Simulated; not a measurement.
# HfAu2: the cost of one run

Computed with an electronic-structure code (DFT PBE, scalar-relativistic, plane waves, PAW, unless a step's input says otherwise).

## Step 1: The system as given

The structure is tetragonal, space group I4/mmm (No. 139). The conventional cell has a = 3.579 Å, b = 3.579 Å, c = 8.787 Å, α = 90.00°, β = 90.00°, γ = 90.00°. Around Hf (site symmetry 4/mmm) lie 10 Au at 2.92 to 2.93 Å. Au (site symmetry 4mm) has 5 Au at 2.92 to 2.94 Å and 5 Hf at 2.92 to 2.93 Å as nearest neighbours.

Structure file:

```
CELL_PARAMETERS angstrom
-3.57932 0.00000 0.00000
0.00000 -3.57932 0.00000
0.00000 0.00000 17.57311
ATOMIC_POSITIONS crystal
Hf 0.00000 0.00000 0.50000
Hf 0.50000 0.50000 0.25000
Hf 0.00000 0.00000 0.00000
Hf 0.50000 0.50000 0.75000
Au 0.50000 0.50000 0.58362
Au 0.00000 0.00000 0.33362
Au 0.50000 0.50000 0.08362
Au 0.00000 0.00000 0.83362
Au 0.50000 0.50000 0.41638
Au 0.00000 0.00000 0.16638
Au 0.50000 0.50000 0.91638
Au 0.00000 0.00000 0.66638
```

It goes back to an entry of the Materials Project.

It is built from the cell relaxed beforehand with the same method (18.76 Å³/atom).

## Step 2: Zero of energy

The cell is repeated 4 times, 12 atoms in all. Reference values: F = -168086.9405 eV; pressure 0.00 GPa; largest force 0.014 eV/Å; gap on the mesh none (metal). It was computed beforehand with the settings of the runs below.

## Step 3: Next: a stacking-fault curve

The cut lies on the cell's a–b face, a (0 0 1) plane of area 12.81 Å², between layers 1.47 Å apart (Au below, Hf above); the cell is 17.6 Å thick. Vector c is tilted by f times 1·a − 1·b (length 5.062 Å) with the atoms' Cartesian places fixed: one unrelaxed fault per cell.

## Step 4: Point f = 0.167

input.yaml reads:

```yaml
crystal:
  lattice:
    - [-3.5793191086, 0.0, 0.0]
    - [0.0, -3.5793191086, 0.0]
    - [-0.5966724954, 0.5966724954, 17.573106855]
  atoms:
    - { symbol: Hf, position: [-0.04864306, 0.04864306, 0.2918] }
    - { symbol: Hf, position: [0.49303194, 0.50696806, 0.0418] }
    - { symbol: Hf, position: [-0.13199306, 0.13199306, 0.7918] }
    - { symbol: Hf, position: [0.40968194, 0.59031806, 0.5418] }
    - { symbol: Au, position: [0.4374181693, 0.5625818307, 0.3754159011] }
    - { symbol: Au, position: [0.9790931693, 1.0209068307, 0.1254159011] }
    - { symbol: Au, position: [0.3540681693, 0.6459318307, 0.8754159011] }
    - { symbol: Au, position: [0.8957431693, 1.1042568307, 0.6254159011] }
    - { symbol: Au, position: [0.4652957107, 0.5347042893, 0.2081840989] }
    - { symbol: Au, position: [0.8402707107, 1.1597292893, 0.9581840989] }
    - { symbol: Au, position: [0.3819457107, 0.6180542893, 0.7081840989] }
    - { symbol: Au, position: [0.9236207107, 1.0763792893, 0.4581840989] }
basis:
  ecutwfc: 420
kpoints:
  mp_grid: { grid: [13, 13, 3] }
hamiltonian:
  xc: pbe
scf:
  occupations: { method: gaussian, width: 0.15 }
output:
  forces: true
  stress: true
  eigenvalues: true
```

Run with:

```bash
dft run input.yaml --threads 2 --pin off --max-ram 5120MiB --backend cpu --events-out ev --progress --plain --runs-dir out
```

Q: Estimate wall time and peak memory on 2 threads of Arm Neoverse V2, shared host.

About 4.7 min, with a peak of 3.1 GiB.
